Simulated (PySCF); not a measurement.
# Solver options tried on CI3⁺

The same problem is solved with other solver options, one edit a run.

Method: each script names its method and basis; program: PySCF 2.14.0.

2 further runs of the same task are left out: 1 for a known fault of the program, 1 that didn't finish.

### 1 The starting structure

CI3⁺: 4 atoms, charge 1, spin multiplicity 1.

Bond lengths: C1–I2 2.052 Å, C1–I3 2.052 Å, C1–I4 2.052 Å. Angles: I2–C1–I3 120.0°, I2–C1–I4 120.0°, I3–C1–I4 120.0°.

### 2 The run that the others are compared with

input.py reads:

```python
from pyscf import gto, scf, mp

mol = gto.M(
    atom='C 0 0 0; I 0 0 2.0517; I 1.7769 0 -1.0258; I -1.7768 0 -1.0259',
    basis='lanl2dz',
    ecp={'I': 'lanl2dz'},
    charge=1,
    spin=0,
    verbose=4,
)
mf = scf.RHF(mol)
mf.kernel()
mp.MP2(mf).kernel()
mf.dip_moment()
print('orbital energies (hartree):', mf.mo_energy[..., max(0, mol.nelec[1]-3):mol.nelec[0]+3].round(4))
```

Launch:

```
OMP_NUM_THREADS=1 python input.py
```

Its log is not repeated here.

Base result: E(SCF) = -70.944666 Eh, 9 cycles, E(MP2) − E(SCF) = -0.19101 Eh.

The dipole of an ion depends on the origin.

### 3 Second-order solver on

Run 1 changes second-order solver: off → on.

Edit input.py of step 2 so:

```diff
@@ -11,2 +11,3 @@
 mf = scf.RHF(mol)
+mf = mf.newton()
 mf.kernel()
```

Launch:

```
OMP_NUM_THREADS=1 python input.py
```

Standard output:

```text
PySCF version 2.14.0

[INPUT] verbose = 4
[INPUT] num. atoms = 4
[INPUT] num. electrons = 26
[INPUT] charge = 1
[INPUT] spin (= nelec alpha-beta = 2S) = 0
[INPUT] symmetry False subgroup None
[INPUT] Mole.unit = angstrom
[INPUT] Symbol           X                Y                Z      unit          X                Y                Z       unit  Magmom
[INPUT]  1 C      0.000000000000   0.000000000000   0.000000000000 AA    0.000000000000   0.000000000000   0.000000000000 Bohr   0.0
[INPUT]  2 I      0.000000000000   0.000000000000   2.051700000000 AA    0.000000000000   0.000000000000   3.877151089770 Bohr   0.0
[INPUT]  3 I      1.776900000000   0.000000000000  -1.025800000000 AA    3.357854350740   0.000000000000  -1.938481058579 Bohr   0.0
[INPUT]  4 I     -1.776800000000   0.000000000000  -1.025900000000 AA   -3.357665378127   0.000000000000  -1.938670031191 Bohr   0.0

nuclear repulsion = 54.387605968641
number of shells = 17
number of NR pGTOs = 61
number of NR cGTOs = 33
basis = lanl2dz
ecp = {'I': 'lanl2dz'}

******** <class 'pyscf.soscf.newton_ah.SecondOrderRHF'> ********
method = SecondOrderRHF
initial guess = minao
damping factor = 0
level_shift factor = 0
DIIS = <class 'pyscf.scf.diis.CDIIS'>
diis_start_cycle = 1
diis_space = 8
diis_damp = 0
SCF conv_tol = 1e-09
SCF conv_tol_grad = None
SCF max_cycles = 50
direct_scf = True
direct_scf_tol = 1e-13
******** <class 'pyscf.scf.hf.RHF'> Newton solver flags ********
SCF tol = 1e-09
conv_tol_grad = None
max. SCF cycles = 50
direct_scf = True
direct_scf_tol = 1e-13
max_cycle_inner = 12
max_stepsize = 0.05
ah_start_tol = 1e+09
ah_level_shift = 0
ah_conv_tol = 1e-12
ah_lindep = 1e-14
ah_start_cycle = 1
ah_max_cycle = 40
ah_grad_trust_region = 2.5
kf_interval = 4
kf_trust_region = 5
canonicalization = True
Set conv_tol_grad to 3.16228e-05
Initial guess from minao.
Initial guess E= -70.7755426518037  |g|= 0.770175
macro= 0  E= -70.9389477391134  delta_E= -0.163405  |g|= 0.770175  2 KF 6 JK
macro= 1  E= -70.9446662334589  delta_E= -0.00571849  |g|= 0.0065035  3 KF 9 JK
macro= 2  E= -70.9446663338243  delta_E= -1.00365e-07  |g|= 3.57878e-05  2 KF 7 JK
macro= 3  E= -70.9446663338243  delta_E= -2.84217e-14  |g|= 2.53038e-06  1 KF 2 JK
Canonicalize SCF orbitals
macro X = 4  E=-70.9446663338243  |g|= 2.53038e-06  total 9 KF 29 JK
converged SCF energy = -70.9446663338243

******** <class 'pyscf.mp.mp2.RMP2'> ********
nocc = 13, nmo = 33
E(RMP2) = -71.1356743352716  E_corr = -0.191008001447276
E(SCS-RMP2) = -71.1296823374326  E_corr = -0.185016003608293
E_corr(same-spin) = -0.0509926132251213
E_corr(oppo-spin) = -0.140015388222155

WARN: System has nonzero charge 1; the dipole moment is origin-dependent.
Location of origin: [0. 0. 0.]

Dipole moment(X, Y, Z, Debye):  0.00001, -0.00000,  0.00009
orbital energies (hartree): [-0.5681 -0.5681 -0.5563 -0.2314 -0.1692 -0.0689]
```

Wall time 1.5 s (1 thread of Arm Neoverse N1, shared host).

Result: E(SCF) = -70.944666 Eh (no change), 4 macro-iterations, E(MP2) − E(SCF) = -0.19101 Eh.

### 4 Cycle limit 200

Run 2 changes cycle limit: 50 → 200.

Edit input.py of step 2 so:

```diff
@@ -11,2 +11,3 @@
 mf = scf.RHF(mol)
+mf.max_cycle = 200
 mf.kernel()
```

Launch:

```
OMP_NUM_THREADS=1 python input.py
```

Standard output, cut to the lines that bear on the results:

```text
[lines on the frontier levels of each cycle are left out]
[... 22 set-up lines left out, the same as in an earlier log ...]
******** <class 'pyscf.scf.hf.RHF'> ********
method = RHF
[... 9 set-up lines left out, the same as in an earlier log ...]
SCF max_cycles = 200
[... 2 set-up lines left out, the same as in an earlier log ...]
Set gradient conv threshold to 3.16228e-05
[... 1 set-up line left out, the same as in an earlier log ...]
init E= -61.0084705003538
cycle= 1 E= -70.7755426518037  delta_E= -9.77  |g|= 0.77  |ddm|= 5.78
cycle= 2 E= -70.7888470946471  delta_E= -0.0133  |g|= 0.716  |ddm|= 1.52
cycle= 3 E= -70.9389095921969  delta_E= -0.15  |g|= 0.102  |ddm|= 0.734
cycle= 4 E= -70.9436197514699  delta_E= -0.00471  |g|= 0.0232  |ddm|= 0.145
cycle= 5 E= -70.9445436261905  delta_E= -0.000924  |g|= 0.00801  |ddm|= 0.0995
cycle= 6 E= -70.9446603983284  delta_E= -0.000117  |g|= 0.00235  |ddm|= 0.0326
cycle= 7 E= -70.9446663057294  delta_E= -5.91e-06  |g|= 0.000172  |ddm|= 0.00779
cycle= 8 E= -70.9446663336479  delta_E= -2.79e-08  |g|= 2.02e-05  |ddm|= 0.000577
cycle= 9 E= -70.9446663338256  delta_E= -1.78e-10  |g|= 1.3e-06  |ddm|= 3.86e-05
Extra cycle  E= -70.9446663338266  delta_E= -1.07e-12  |g|= 6.04e-07  |ddm|= 4.08e-06
converged SCF energy = -70.9446663338266

******** <class 'pyscf.mp.mp2.RMP2'> ********
nocc = 13, nmo = 33
E(RMP2) = -71.1356746050833  E_corr = -0.191008271256678
E(SCS-RMP2) = -71.1296825827624  E_corr = -0.185016248935738
E_corr(same-spin) = -0.0509927037372419
E_corr(oppo-spin) = -0.140015567519437

WARN: System has nonzero charge 1; the dipole moment is origin-dependent.
Location of origin: [0. 0. 0.]

Dipole moment(X, Y, Z, Debye):  0.00001, -0.00000,  0.00009
orbital energies (hartree): [-0.5681 -0.5681 -0.5563 -0.2314 -0.1692 -0.0689]
```

It took 1.4 s on 1 thread of Arm Neoverse N1, shared host.

Outcome: E(SCF) = -70.944666 Eh (no change), 9 cycles, E(MP2) − E(SCF) = -0.19101 Eh.

### 5 Smearing width 0.005 hartree

Run 3 changes smearing width: none → 0.005 hartree; step after the SCF: mp2 → none.

Edit input.py of step 2 so:

```diff
@@ -1,2 +1,2 @@
-from pyscf import gto, scf, mp
+from pyscf import gto, scf
 
@@ -11,4 +11,4 @@
 mf = scf.RHF(mol)
+mf = scf.addons.smearing_(mf, sigma=0.005, method='fermi')
 mf.kernel()
-mp.MP2(mf).kernel()
 mf.dip_moment()
```

Launch:

```
OMP_NUM_THREADS=1 python input.py
```

Standard output:

```text
[... 22 set-up lines left out, the same as in an earlier log ...]
******** <class 'pyscf.scf.smearing.SmearingRHF'> ********
method = SmearingRHF
[... 14 set-up lines left out, the same as in an earlier log ...]
init E= -61.0084705003538
    sigma = 0.005  Optimized mu = -0.0256232082016  entropy = 2.10619621785e-05
    Total E(T) = -70.7755425185667  Free energy = -70.7755426238765  E0 = -70.7755425712216
cycle= 1 E= -70.7755425185667  delta_E= -9.77  |g|= 0.506  |ddm|= 5.78
    sigma = 0.005  Optimized mu = -0.488513153977  entropy = 6.09263072705e-08
    Total E(T) = -70.7888472549602  Free energy = -70.7888472552648  E0 = -70.7888472551125
cycle= 2 E= -70.7888472549602  delta_E= -0.0133  |g|= 0.572  |ddm|= 1.52
    sigma = 0.005  Optimized mu = -0.405437109393  entropy = 1.84384825601e-12
    Total E(T) = -70.9389095838896  Free energy = -70.9389095838896  E0 = -70.9389095838896
cycle= 3 E= -70.9389095838896  delta_E= -0.15  |g|= 0.0763  |ddm|= 0.734
    sigma = 0.005  Optimized mu = -0.396638728577  entropy = 2.81700606992e-12
    Total E(T) = -70.9436197505482  Free energy = -70.9436197505482  E0 = -70.9436197505482
cycle= 4 E= -70.9436197505482  delta_E= -0.00471  |g|= 0.0121  |ddm|= 0.145
    sigma = 0.005  Optimized mu = -0.394436720899  entropy = 1.34203847981e-12
    Total E(T) = -70.9445436260684  Free energy = -70.9445436260684  E0 = -70.9445436260684
cycle= 5 E= -70.9445436260684  delta_E= -0.000924  |g|= 0.00463  |ddm|= 0.0995
    sigma = 0.005  Optimized mu = -0.393442867165  entropy = 1.19055987952e-12
    Total E(T) = -70.9446603983254  Free energy = -70.9446603983254  E0 = -70.9446603983254
cycle= 6 E= -70.9446603983254  delta_E= -0.000117  |g|= 0.00148  |ddm|= 0.0326
    sigma = 0.005  Optimized mu = -0.39323855016  entropy = 1.14557586738e-12
    Total E(T) = -70.9446663057293  Free energy = -70.9446663057293  E0 = -70.9446663057293
cycle= 7 E= -70.9446663057293  delta_E= -5.91e-06  |g|= 0.000101  |ddm|= 0.00779
    sigma = 0.005  Optimized mu = -0.393210274709  entropy = 1.14758691244e-12
    Total E(T) = -70.9446663336482  Free energy = -70.9446663336482  E0 = -70.9446663336482
cycle= 8 E= -70.9446663336482  delta_E= -2.79e-08  |g|= 1.79e-05  |ddm|= 0.000577
    sigma = 0.005  Optimized mu = -0.393206951772  entropy = 1.14776797901e-12
    Total E(T) = -70.9446663338256  Free energy = -70.9446663338256  E0 = -70.9446663338256
cycle= 9 E= -70.9446663338256  delta_E= -1.77e-10  |g|= 8.41e-07  |ddm|= 3.86e-05
    sigma = 0.005  Optimized mu = -0.3932073836  entropy = 1.14774845312e-12
    Total E(T) = -70.9446663338265  Free energy = -70.9446663338265  E0 = -70.9446663338265
Extra cycle  E= -70.9446663338265  delta_E= -9.09e-13  |g|= 4.82e-07  |ddm|= 4.08e-06
converged SCF energy = -70.9446663338265

WARN: System has nonzero charge 1; the dipole moment is origin-dependent.
Location of origin: [0. 0. 0.]

Dipole moment(X, Y, Z, Debye):  0.00001, -0.00000,  0.00009
orbital energies (hartree): [-0.5681 -0.5681 -0.5563 -0.2314 -0.1692 -0.0689]
```

Wall time 1.2 s (1 thread of Arm Neoverse N1, shared host).

This run: E(SCF) = -70.944666 Eh (no change), 9 cycles.

The energy is that at the smeared occupations, without the entropy term.

### 6 Comparison

```
                         run  E(SCF) (hartree)  from base (eV)   cycles  gap (eV)              after the SCF
                        base        -70.944666               0        9      8.84  MP2 correlation -5.198 eV
      second-order solver on        -70.944666          0.0000  4 macro      8.84  MP2 correlation -5.198 eV
             cycle limit 200        -70.944666          0.0000        9      8.84  MP2 correlation -5.198 eV
smearing width 0.005 hartree        -70.944666          0.0000        9       n/a                        n/a
```

Wall time on 1 thread of Arm Neoverse N1, shared host, start-up included: base 1.6 s; second-order solver on 1.5 s; cycle limit 200 1.4 s; smearing width 0.005 hartree 1.2 s.

Distance from each run's final energy (log10 hartree) by cycle:

```
                         run  cycle 1  cycle 2  cycle 3  cycle 5  cycle 8  cycle 12
                        base     -0.8     -0.8     -2.2     -3.9     -9.7      done
      second-order solver on     -2.2     -7.0    < -11     done     done      done
             cycle limit 200     -0.8     -0.8     -2.2     -3.9     -9.7      done
smearing width 0.005 hartree     -0.8     -0.8     -2.2     -3.9     -9.7      done
```

**Reading.** With second-order solver on or cycle limit 200 or smearing width 0.005 hartree the SCF ends at the base energy. With cycle limit 200, smearing width 0.005 hartree the path hardly changes: 9 cycles against 9.
